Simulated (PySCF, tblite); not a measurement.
# C₄H₄BClO₂S: Lewis adducts, NMR shifts

Wanted: Lewis adducts, NMR shifts for C₄H₄BClO₂S (`OB(O)c1ccc(Cl)s1`).

Programs: tblite 0.8.0 and PySCF 2.14.0, with routines of our own; each step states its level. All values are computed. Atoms count from 0.

### 1 The system as given

13 atoms, charge 0, multiplicity 1; geometry from: start built from the parent or by distance geometry.

### 2 Geometry optimisation with GFN2-xTB

The job: settings as JSON, then the geometry in Å.

```
{"job": {"kind": "relax", "xc": "GFN2-xTB", "basis": "xTB"}, "charge": 0, "multiplicity": 1}
O     -2.467600     0.980000    -0.607300
B     -1.771300     0.132300     0.306600
O     -2.479200    -0.626600     1.353200
C     -0.205300     0.024500     0.226800
C      0.615000     0.659200    -0.654200
C      1.965300     0.364500    -0.507900
C      2.216400    -0.511900     0.531200
Cl     3.798000    -1.102300     1.043800
S      0.763800    -0.941400     1.257500
H     -2.709600     0.397100    -1.365100
H     -2.722800    -1.488500     0.914400
H      0.242200     1.327700    -1.431000
H      2.746300     0.786400    -1.103400
```

On the command line:

```bash
OMP_NUM_THREADS=1 python redox_run.py task.json out
```

One launch serves the whole session: the jobs run in the order shown.

Output:

```text
step      E/eV     max force
  0    -756.00986    2.844
  1    -756.29954    1.695
  2    -756.41039    0.649
  3    -756.43796    0.730
  4    -756.47987    0.527
  5    -756.50046    0.519
  6    -756.53007    0.558
  7    -756.57588    0.755
  8    -756.63704    1.196
  9    -756.72683    1.012
 10    -756.86092    1.772
 11    -756.87509    2.159
 12    -757.01085    0.897
 13    -757.04543    0.700
 14    -757.10938    0.860
 15    -757.14272    0.642
 16    -757.18560    0.688
 17    -757.22917    0.575
 18    -757.26529    0.473
 19    -757.29189    0.411
 20    -757.31002    0.723
 21    -757.32272    0.408
 22    -757.33727    0.257
 23    -757.34453    0.288
 24    -757.35815    0.331
 25    -757.36366    0.241
 26    -757.36634    0.114
 27    -757.36795    0.115
 28    -757.37043    0.141
 29    -757.37275    0.147
 30    -757.37488    0.188
 31    -757.37703    0.205
 32    -757.37986    0.207
 33    -757.38363    0.193
 34    -757.38847    0.190
 35    -757.39352    0.165
 36    -757.39746    0.187
 37    -757.40048    0.187
 38    -757.40316    0.157
 39    -757.40532    0.142
 40    -757.40689    0.112
 41    -757.40778    0.070
 42    -757.40817    0.072
 43    -757.40837    0.038
 44    -757.40852    0.029
 45    -757.40866    0.023
 46    -757.40874    0.019
 47    -757.40879    0.018
 48    -757.40882    0.014
 49    -757.40884    0.009
```

Along the way: (not every step is listed)

```csv
step,energy from step 0 (eV),largest force (eV/Å)
0,0.0000,2.8438
1,-0.2897,1.6953
2,-0.4005,0.6491
3,-0.4281,0.7295
4,-0.4700,0.5270
5,-0.4906,0.5187
6,-0.5202,0.5579
7,-0.5660,0.7553
8,-0.6272,1.1961
11,-0.8652,2.1589
14,-1.0995,0.8596
17,-1.2193,0.5748
20,-1.3002,0.7228
23,-1.3347,0.2879
26,-1.3565,0.1136
29,-1.3629,0.1466
32,-1.3700,0.2073
35,-1.3837,0.1654
38,-1.3933,0.1568
41,-1.3979,0.0697
44,-1.3987,0.0289
45,-1.3988,0.0231
46,-1.3989,0.0193
47,-1.3989,0.0183
48,-1.3990,0.0139
49,-1.3990,0.0093
```

Close pairs (by a distance rule), those that changed most:

```csv
bond,before (Å),after (Å),change (Å)
B1–O2,1.474,1.355,-0.119
O0–B1,1.428,1.357,-0.071
C6–Cl7,1.764,1.708,-0.057
C6–S8,1.680,1.731,+0.051
O2–H10,0.997,0.957,-0.040
O0–H9,0.986,0.958,-0.028
C3–S8,1.713,1.738,+0.025
C5–C6,1.382,1.363,-0.020
```

The next job starts from the end point, and lists it.

### 3 Vibrational analysis with GFN2-xTB

The job: settings as JSON, then the geometry in Å.

```
{"job": {"kind": "ir", "xc": "GFN2-xTB", "basis": "xTB"}, "charge": 0, "multiplicity": 1}
O     -2.325556     0.620749    -0.812287
B     -1.672953    -0.128609     0.111254
O     -2.284749    -0.905784     1.036900
C     -0.116648    -0.091121     0.102793
C      0.713137     0.633345    -0.709533
C      2.084750     0.440590    -0.462932
C      2.292233    -0.444275     0.552586
Cl     3.804556    -0.954343     1.159972
S      0.812427    -1.047442     1.217131
H     -3.283016     0.592671    -0.798881
H     -3.241956    -0.928916     1.040116
H      0.331316     1.290539    -1.469070
H      2.877683     0.923570    -1.003503
```

Output:

```text
mode    cm-1     km/mol
  1      46.3      0.11
  2      80.9      3.33
  3      92.8      3.55
  4     233.7      2.34
  5     235.6      5.08
  6     275.2      7.85
  7     374.1      3.64
  8     416.7      8.83
  9     425.8     10.74
 10     506.3      4.60
 11     513.0      4.72
 12     568.7     22.80
 13     571.2    128.51
 14     591.2    238.07
 15     676.1      9.15
 16     718.8     12.48
 17     802.9     17.45
 18     846.1      0.57
 19     913.6    259.10
 20     923.3     16.43
 21     943.2    112.09
 22     994.5      7.87
 23    1089.0      1.18
 24    1163.7      1.47
 25    1256.4    382.93
 26    1265.5    292.45
 27    1331.5     41.46
 28    1435.5    151.67
 29    1536.7     36.15
 30    3137.0      8.95
 31    3146.2      6.49
 32    3606.7      4.42
 33    3613.4      6.63
ZPE 205.347  H(298)-E 231.928  G(298)-E 114.686 kJ/mol  S 393.23 J/(mol K)
```

Which atoms move in the most intense modes:

```csv
cm⁻¹,km/mol,atoms
571,128.5,"H10 29 %, C3 26 %, H9 24 %"
591,238.1,"B1 53 %, C3 15 %"
914,259.1,"H9 38 %, H10 36 %"
943,112.1,"C6 31 %, O0 15 %, H9 15 %, O2 14 %"
1256,382.9,"B1 69 %, O2 15 %"
1266,292.4,"B1 51 %, C3 12 %"
1332,41.5,"C5 30 %, C4 28 %"
1436,151.7,"C5 35 %, C6 26 %, C4 19 %, C3 18 %"
```

### 4 Relaxing the molecule at PBE0-D3(BJ)/ma-def2-SVP

The job, as its differences from that of step 3:

```diff
@@ -1,2 +1,2 @@
-{"job": {"kind": "ir", "xc": "GFN2-xTB", "basis": "xTB"}, "charge": 0, "multiplicity": 1}
+{"job": {"xc": "PBE0", "basis": "ma-def2-SVP", "d3": "d3bj", "grid": 1, "kind": "geom"}, "charge": 0, "multiplicity": 1}
 O     -2.325556     0.620749    -0.812287
```

Output:

```text
step   0  E = -1187.49307547  max force = 0.009151
step   1  E = -1187.49410285  max force = 0.001851
step   2  E = -1187.49412115  max force = 0.000176
step   3  E = -1187.49412907  max force = 0.000803
step   4  E = -1187.49413331  max force = 0.000211
optimisation converged
```

Wall time 50 s (1 thread of Intel Xeon 6975P-C, shared host); peak memory 0.77 GiB.

Along the way:

```csv
step,energy from step 0 (eV),largest force component (eV/Å)
0,0.0000,0.4706
1,-0.0280,0.0952
2,-0.0285,0.0091
3,-0.0287,0.0413
4,-0.0288,0.0109
```

Distances of close pairs at the start and the end, largest changes first:

```csv
bond,before (Å),after (Å),change (Å)
C4–H11,1.075,1.092,+0.017
C5–H12,1.074,1.090,+0.016
B1–O2,1.355,1.367,+0.012
C3–C4,1.369,1.380,+0.011
C5–C6,1.363,1.373,+0.011
C6–S8,1.731,1.720,-0.010
C4–C5,1.407,1.417,+0.010
O0–B1,1.357,1.367,+0.010
```

The final coordinates are the input of the step that follows.

```csv
at the end point,value
point group (found at 0.08 Å tolerance),Cs
"rotational constants (GHz, main isotopes)","3.388, 0.619, 0.523"
dipole moment (D),3.81
```

### 5 Single point (C4H4BClO2S): wB97X-D3(BJ)/ma-def2-SVP

Geometry: PBE0-D3(BJ)/ma-def2-SVP.

The job: settings as JSON, then the geometry in Å.

```
{"job": {"kind": "sp", "xc": "wB97X", "basis": "ma-def2-SVP", "d3": "d3bj", "grid": 2}, "charge": 0, "multiplicity": 1}
O     -2.350695     0.614368    -0.748613
B     -1.665200    -0.151127     0.152602
O     -2.249122    -0.960115     1.087230
C     -0.115308    -0.094727     0.107978
C      0.688525     0.642177    -0.737664
C      2.077138     0.466228    -0.515495
C      2.307344    -0.415186     0.512409
Cl     3.836327    -0.912935     1.108473
S      0.853235    -1.024740     1.200252
H     -3.308930     0.568963    -0.706559
H     -3.208930    -0.985197     1.099243
H      0.273033     1.297246    -1.505641
H      2.874133     0.956080    -1.074914
```

Output:

```text
coarse grid: 13336 points
cycle   1  E = -1187.9658249246  dE =  1.973e+00  |g| = 8.475e-01  |ddm| = 6.591e+00
cycle   2  E = -1187.9851144021  dE = -1.929e-02  |g| = 8.670e-01  |ddm| = 3.969e+00
cycle   3  E = -1188.1292798150  dE = -1.442e-01  |g| = 6.545e-02  |ddm| = 1.552e+00
cycle   4  E = -1188.1303790245  dE = -1.099e-03  |g| = 4.499e-02  |ddm| = 3.553e-01
cycle   5  E = -1188.1308902779  dE = -5.113e-04  |g| = 1.192e-02  |ddm| = 1.650e-01
cycle   6  E = -1188.1309368590  dE = -4.658e-05  |g| = 2.202e-03  |ddm| = 4.912e-02
cycle   7  E = -1188.1309408839  dE = -4.025e-06  |g| = 9.053e-04  |ddm| = 1.610e-02
final grid: 123440 points
cycle   8  E = -1188.2729937819  dE = -2.642e-05  |g| = 5.084e-03  |ddm| = 8.984e-02
cycle   9  E = -1188.2729949115  dE = -1.130e-06  |g| = 4.843e-03  |ddm| = 1.627e-02
cycle  10  E = -1188.2729992432  dE = -4.332e-06  |g| = 3.430e-04  |ddm| = 7.073e-03
cycle  11  E = -1188.2729992819  dE = -3.870e-08  |g| = 1.469e-04  |ddm| = 1.683e-03
cycle  12  E = -1188.2729992918  dE = -9.905e-09  |g| = 3.473e-05  |ddm| = 7.092e-04
converged SCF energy = -1188.2729992918
```

It took 8.5 s on 1 thread of Intel Xeon 6975P-C, shared host; peak memory 0.96 GiB.

### 6 Geometry optimisation with GFN2-xTB

This step treats C4H5BClO2S−, `O[BH-](O)c1ccc(Cl)s1`.

The job: settings as JSON, then the geometry in Å.

```
{"job": {"kind": "relax", "xc": "GFN2-xTB", "basis": "xTB"}, "charge": -1, "multiplicity": 1}
O     -2.334500     0.608300    -0.753900
B     -1.675900    -0.142500     0.129600
O     -2.231700    -0.967700     1.090400
C     -0.117800    -0.080100     0.087400
C      0.685300     0.638300    -0.726300
C      2.066100     0.464500    -0.524300
C      2.307800    -0.409400     0.501400
Cl     3.847800    -0.903900     1.113500
S      0.862200    -1.031600     1.199000
H     -3.318300     0.566300    -0.701300
H     -3.215800    -0.989200     1.092400
H      0.264600     1.290500    -1.505800
H      2.863000     0.958400    -1.058300
H     -1.532400    -1.076600    -0.640400
```

Output:

```text
step      E/eV     max force
  0    -774.22495    6.217
  1    -775.13048    2.998
  2    -775.74179    1.948
  3    -775.98992    1.488
  4    -776.08266    1.352
  5    -776.25510    0.639
  6    -776.27992    0.556
  7    -776.29444    0.342
  8    -776.30684    0.299
  9    -776.31993    0.314
 10    -776.33110    0.248
 11    -776.33850    0.211
 12    -776.34369    0.200
 13    -776.34779    0.215
 14    -776.35095    0.150
 15    -776.35322    0.126
 16    -776.35481    0.124
 17    -776.35650    0.132
 18    -776.35912    0.207
 19    -776.36311    0.304
 20    -776.36831    0.303
 21    -776.37367    0.197
 22    -776.37824    0.164
 23    -776.38153    0.177
 24    -776.38391    0.203
 25    -776.38566    0.134
 26    -776.38708    0.119
 27    -776.38854    0.104
 28    -776.38999    0.149
 29    -776.39095    0.103
 30    -776.39134    0.038
 31    -776.39152    0.028
 32    -776.39173    0.064
 33    -776.39199    0.078
 34    -776.39226    0.059
 35    -776.39249    0.031
 36    -776.39267    0.032
 37    -776.39281    0.040
 38    -776.39292    0.027
 39    -776.39301    0.027
 40    -776.39315    0.035
 41    -776.39338    0.054
 42    -776.39366    0.063
 43    -776.39391    0.040
 44    -776.39407    0.028
 45    -776.39418    0.029
 46    -776.39434    0.043
 47    -776.39456    0.050
 48    -776.39476    0.035
 49    -776.39491    0.035
 50    -776.39503    0.033
 51    -776.39514    0.046
 52    -776.39524    0.029
 53    -776.39532    0.020
 54    -776.39537    0.019
 55    -776.39541    0.022
 56    -776.39549    0.022
 57    -776.39553    0.014
 58    -776.39557    0.012
 59    -776.39559    0.011
 60    -776.39561    0.014
 61    -776.39565    0.015
 62    -776.39571    0.023
 63    -776.39581    0.033
 64    -776.39597    0.042
 65    -776.39619    0.072
 66    -776.39643    0.070
 67    -776.39484    0.463
 68    -776.39690    0.061
 69    -776.39721    0.062
 70    -776.39420    0.613
 71    -776.39824    0.052
 72    -776.39900    0.062
 73    -776.30647    2.505
 74    -776.39932    0.066
 75    -776.39884    0.100
 76    -776.39953    0.054
 77    -776.39974    0.045
 78    -776.40314    0.116
 79    -776.24899    2.724
 80    -776.40431    0.098
 81    -776.40530    0.087
 82    -776.36635    2.024
 83    -776.40819    0.069
 84    -776.41040    0.074
 85    -776.34860    2.319
 86    -776.41241    0.085
 87    -776.41420    0.113
 88    -776.34603    2.372
 89    -776.41613    0.137
 90    -776.41781    0.175
 91    -776.34651    2.401
 92    -776.41985    0.199
 93    -776.42156    0.237
 94    -776.35246    2.382
 95    -776.42394    0.255
 96    -776.42585    0.291
 97    -776.36895    2.253
 98    -776.42891    0.302
 99    -776.43118    0.337
100    -776.40556    1.796
101    -776.43558    0.350
102    -776.43828    0.395
103    -776.43347    1.306
104    -776.44470    0.430
105    -776.44760    0.450
106    -776.45234    1.053
107    -776.46043    0.355
108    -776.46548    0.255
109    -776.47344    0.804
110    -776.48037    0.257
111    -776.48481    0.299
112    -776.48729    0.606
113    -776.49182    0.157
114    -776.49613    0.118
115    -776.50161    0.307
116    -776.50427    0.121
117    -776.50669    0.114
118    -776.50835    0.106
119    -776.51049    0.133
120    -776.51342    0.144
121    -776.51540    0.116
122    -776.51626    0.124
123    -776.51745    0.114
124    -776.51850    0.073
125    -776.51891    0.061
126    -776.51927    0.098
127    -776.51980    0.084
128    -776.52026    0.090
129    -776.52055    0.034
130    -776.52068    0.043
131    -776.52078    0.035
132    -776.52090    0.038
133    -776.52104    0.048
134    -776.52119    0.048
135    -776.52145    0.052
136    -776.52187    0.064
137    -776.52247    0.061
138    -776.52307    0.056
139    -776.52348    0.045
140    -776.52370    0.035
141    -776.52382    0.026
142    -776.52390    0.027
143    -776.52396    0.029
144    -776.52401    0.028
145    -776.52406    0.026
146    -776.52411    0.024
147    -776.52415    0.024
148    -776.52418    0.022
149    -776.52420    0.019
150    -776.52422    0.017
151    -776.52424    0.013
152    -776.52425    0.009
```

Relaxation path: (not every step is listed) (the energy doesn't fall at every step)

```csv
step,energy from step 0 (eV),largest force (eV/Å)
0,0.0000,6.2172
1,-0.9055,2.9980
2,-1.5168,1.9480
3,-1.7650,1.4876
4,-1.8577,1.3517
5,-2.0301,0.6391
6,-2.0550,0.5559
7,-2.0695,0.3418
8,-2.0819,0.2989
21,-2.1487,0.1967
34,-2.1673,0.0586
47,-2.1696,0.0498
60,-2.1707,0.0143
73,-2.0815,2.5051
86,-2.1875,0.0850
99,-2.2062,0.3371
112,-2.2623,0.6060
125,-2.2940,0.0611
138,-2.2981,0.0564
147,-2.2992,0.0237
148,-2.2992,0.0222
149,-2.2992,0.0192
150,-2.2993,0.0168
151,-2.2993,0.0134
152,-2.2993,0.0093
```

Distances of close pairs at the start and the end, largest changes first:

```csv
bond,before (Å),after (Å),change (Å)
O0–B1,1.333,1.482,+0.149
B1–O2,1.383,1.491,+0.108
B1–C3,1.560,1.639,+0.079
O0–H9,0.986,0.957,-0.029
O2–H10,0.984,0.956,-0.029
C3–S8,1.761,1.733,-0.028
C4–H11,1.100,1.077,-0.023
C6–S8,1.721,1.740,+0.018
```

The final coordinates are the input of the step that follows.

### 7 Harmonic vibrations with GFN2-xTB

The job: settings as JSON, then the geometry in Å.

```
{"job": {"kind": "ir", "xc": "GFN2-xTB", "basis": "xTB"}, "charge": -1, "multiplicity": 1}
O     -2.428371     0.486360    -0.900409
B     -1.747344    -0.620311    -0.187244
O     -2.256740    -0.779073     1.205255
C     -0.144815    -0.302237    -0.056667
C      0.622575     0.587946    -0.747108
C      1.998708     0.592590    -0.419427
C      2.270533    -0.321228     0.546706
Cl     3.817394    -0.637265     1.230081
S      0.848574    -1.183594     1.057234
H     -2.362632     1.263066    -0.344893
H     -3.184514    -0.999300     1.144265
H      0.197163     1.235188    -1.495408
H      2.739253     1.232119    -0.870807
H     -1.899438    -1.628887    -0.858095
```

Output:

```text
mode    cm-1     km/mol
  1      24.7      1.37
  2      70.0      0.52
  3      87.7      0.67
  4     191.6      1.79
  5     226.1      3.17
  6     241.0     83.44
  7     267.6     16.65
  8     323.4     84.37
  9     346.1     22.33
 10     390.2      4.85
 11     420.1     45.72
 12     472.6     27.93
 13     520.8      2.04
 14     604.8     11.32
 15     667.6      6.33
 16     707.9     14.16
 17     783.3    166.45
 18     788.0     40.42
 19     814.0    134.66
 20     827.5      0.68
 21     905.4     42.12
 22     958.5     46.24
 23     977.8    116.81
 24    1016.8     39.63
 25    1082.2      5.08
 26    1110.0    122.14
 27    1131.2    428.28
 28    1169.9      8.43
 29    1306.2      3.39
 30    1451.6     14.73
 31    1542.4      2.26
 32    2162.8    451.54
 33    3089.5     43.73
 34    3109.0     57.84
 35    3644.9      6.83
 36    3672.1     16.76
ZPE 221.938  H(298)-E 251.036  G(298)-E 128.631 kJ/mol  S 410.55 J/(mol K)
```

Hardware: 1 thread of Intel Xeon 6975P-C, shared host.

The strongest bands and the atoms that carry them (share of the mass-weighted mode):

```csv
cm⁻¹,km/mol,atoms
241,83.4,"H10 72 %, O0 14 %"
323,84.4,"H9 48 %, O2 14 %"
783,166.4,"B1 27 %, O0 23 %, H12 16 %, O2 11 %"
814,134.7,"B1 59 %, O2 21 %"
978,116.8,"H13 51 %, H10 28 %"
1110,122.1,"H13 35 %, H10 25 %, B1 18 %"
1131,428.3,"H13 38 %, H9 31 %, B1 17 %"
2163,451.5,H13 94 %
```

### 8 Geometry optimisation at PBE0-D3(BJ)/ma-def2-SVP

This step treats C4H5BClO2S−, `O[BH-](O)c1ccc(Cl)s1`.

The job, as its differences from that of step 7:

```diff
@@ -1,2 +1,2 @@
-{"job": {"kind": "ir", "xc": "GFN2-xTB", "basis": "xTB"}, "charge": -1, "multiplicity": 1}
+{"job": {"xc": "PBE0", "basis": "ma-def2-SVP", "d3": "d3bj", "grid": 1, "kind": "geom"}, "charge": -1, "multiplicity": 1}
 O     -2.428371     0.486360    -0.900409
```

Output:

```text
step   0  E = -1188.10774319  max force = 0.012805
step   1  E = -1188.10983256  max force = 0.004250
step   2  E = -1188.11005402  max force = 0.001278
step   3  E = -1188.11005652  max force = 0.001415
step   4  E = -1188.11007274  max force = 0.000369
step   5  E = -1188.11008340  max force = 0.000462
step   6  E = -1188.11009019  max force = 0.000630
step   7  E = -1188.11009663  max force = 0.000559
step   8  E = -1188.11011279  max force = 0.000423
step   9  E = -1188.11013346  max force = 0.000243
step  10  E = -1188.11014326  max force = 0.000320
optimisation converged
```

It took 2 min on 1 thread of Intel Xeon 6975P-C, shared host; peak memory 0.91 GiB.

Step by step:

```csv
step,energy from step 0 (eV),largest force component (eV/Å)
0,0.0000,0.6585
1,-0.0569,0.2185
2,-0.0629,0.0657
3,-0.0629,0.0728
4,-0.0634,0.0190
5,-0.0637,0.0238
6,-0.0639,0.0324
7,-0.0640,0.0287
8,-0.0645,0.0218
9,-0.0650,0.0125
10,-0.0653,0.0165
```

Distances of close pairs at the start and the end, largest changes first:

```csv
bond,before (Å),after (Å),change (Å)
B1–H13,1.221,1.253,+0.032
C3–C4,1.363,1.379,+0.016
C4–H11,1.077,1.093,+0.016
C6–Cl7,1.720,1.736,+0.016
C5–H12,1.078,1.092,+0.014
C5–C6,1.357,1.370,+0.013
C4–C5,1.415,1.427,+0.012
C6–S8,1.740,1.729,-0.011
```

The end geometry stands in the next job.

```csv
at the end point,value
point group (found at 0.08 Å tolerance),C1
"rotational constants (GHz, main isotopes)","3.166, 0.610, 0.521"
```

### 9 Single point (C4H5BClO2S−, O[BH-](O)c1ccc(Cl)s1, multiplicity 1): wB97X-D3(BJ)/ma-def2-SVP

Geometry: PBE0-D3(BJ)/ma-def2-SVP.

The job: settings as JSON, then the geometry in Å.

```
{"job": {"kind": "sp", "xc": "wB97X", "basis": "ma-def2-SVP", "d3": "d3bj", "grid": 2}, "charge": -1, "multiplicity": 1}
O     -2.493254     0.875109    -0.271603
B     -1.810665    -0.401214     0.012941
O     -2.078243    -0.909808     1.379615
C     -0.185148    -0.223718    -0.080492
C      0.587460     0.581731    -0.890776
C      1.996739     0.425101    -0.734518
C      2.285482    -0.518510     0.215897
Cl     3.870403    -1.008862     0.727793
S      0.854279    -1.192248     0.912685
H     -2.222396     1.496907     0.411000
H     -2.980465    -1.233016     1.401359
H      0.126431     1.275529    -1.598323
H      2.761020     0.975648    -1.286896
H     -2.183472    -1.212446    -0.865623
```

Output:

```text
coarse grid: 13952 points
cycle   1  E = -1188.5383659356  dE =  1.642e+00  |g| = 9.607e-01  |ddm| = 6.679e+00
cycle   2  E = -1188.5180587277  dE =  2.031e-02  |g| = 1.099e+00  |ddm| = 5.450e+00
cycle   3  E = -1188.7557278221  dE = -2.377e-01  |g| = 6.247e-02  |ddm| = 2.466e+00
cycle   4  E = -1188.7569045191  dE = -1.177e-03  |g| = 4.673e-02  |ddm| = 5.288e-01
cycle   5  E = -1188.7574621235  dE = -5.576e-04  |g| = 1.285e-02  |ddm| = 2.623e-01
cycle   6  E = -1188.7575275740  dE = -6.545e-05  |g| = 3.157e-03  |ddm| = 8.261e-02
cycle   7  E = -1188.7575351947  dE = -7.621e-06  |g| = 1.276e-03  |ddm| = 3.448e-02
final grid: 128808 points
cycle   8  E = -1188.8989323739  dE = -2.903e-05  |g| = 5.434e-03  |ddm| = 8.988e-02
cycle   9  E = -1188.8989333301  dE = -9.562e-07  |g| = 5.335e-03  |ddm| = 1.730e-02
cycle  10  E = -1188.8989386138  dE = -5.284e-06  |g| = 4.406e-04  |ddm| = 8.558e-03
cycle  11  E = -1188.8989386857  dE = -7.190e-08  |g| = 1.716e-04  |ddm| = 1.644e-03
cycle  12  E = -1188.8989387058  dE = -2.005e-08  |g| = 4.905e-05  |ddm| = 1.071e-03
cycle  13  E = -1188.8989387084  dE = -2.581e-09  |g| = 3.273e-05  |ddm| = 3.133e-04
converged SCF energy = -1188.8989387084
```

Wall time 10 s (1 thread of Intel Xeon 6975P-C, shared host); peak memory 0.98 GiB.

### 10 Single point (C4H5BClO2S−, O[BH-](O)c1ccc(Cl)s1, multiplicity 1): wB97X-D3(BJ)/ma-def2-SVP in dichloromethane

Geometry: PBE0-D3(BJ)/ma-def2-SVP.

The job, as its differences from that of step 9:

```diff
@@ -1,2 +1,2 @@
-{"job": {"kind": "sp", "xc": "wB97X", "basis": "ma-def2-SVP", "d3": "d3bj", "grid": 2}, "charge": -1, "multiplicity": 1}
+{"job": {"kind": "sp", "xc": "wB97X", "basis": "ma-def2-SVP", "d3": "d3bj", "grid": 2, "solvent": "dichloromethane"}, "charge": -1, "multiplicity": 1}
 O     -2.493254     0.875109    -0.271603
```

Output:

```text
final grid: 128808 points
cycle   1  E = -1188.9759095718  dE = -2.147e-03  |g| = 3.536e-02  |ddm| = 1.480e+00
cycle   2  E = -1188.9760997057  dE = -1.901e-04  |g| = 2.946e-02  |ddm| = 3.771e-01
cycle   3  E = -1188.9763241071  dE = -2.244e-04  |g| = 5.614e-03  |ddm| = 7.537e-02
cycle   4  E = -1188.9763385703  dE = -1.446e-05  |g| = 2.142e-03  |ddm| = 5.810e-02
cycle   5  E = -1188.9763410211  dE = -2.451e-06  |g| = 7.839e-04  |ddm| = 2.281e-02
cycle   6  E = -1188.9763412842  dE = -2.631e-07  |g| = 2.435e-04  |ddm| = 3.483e-03
cycle   7  E = -1188.9763413399  dE = -5.567e-08  |g| = 1.139e-04  |ddm| = 2.851e-03
cycle   8  E = -1188.9763413500  dE = -1.014e-08  |g| = 4.272e-05  |ddm| = 9.396e-04
cycle   9  E = -1188.9763413513  dE = -1.246e-09  |g| = 1.653e-05  |ddm| = 2.020e-04
converged SCF energy = -1188.9763413513
```

It took 11 s on 1 thread of Intel Xeon 6975P-C, shared host; peak memory 1.2 GiB.

(Continued in part 2 of 3.)
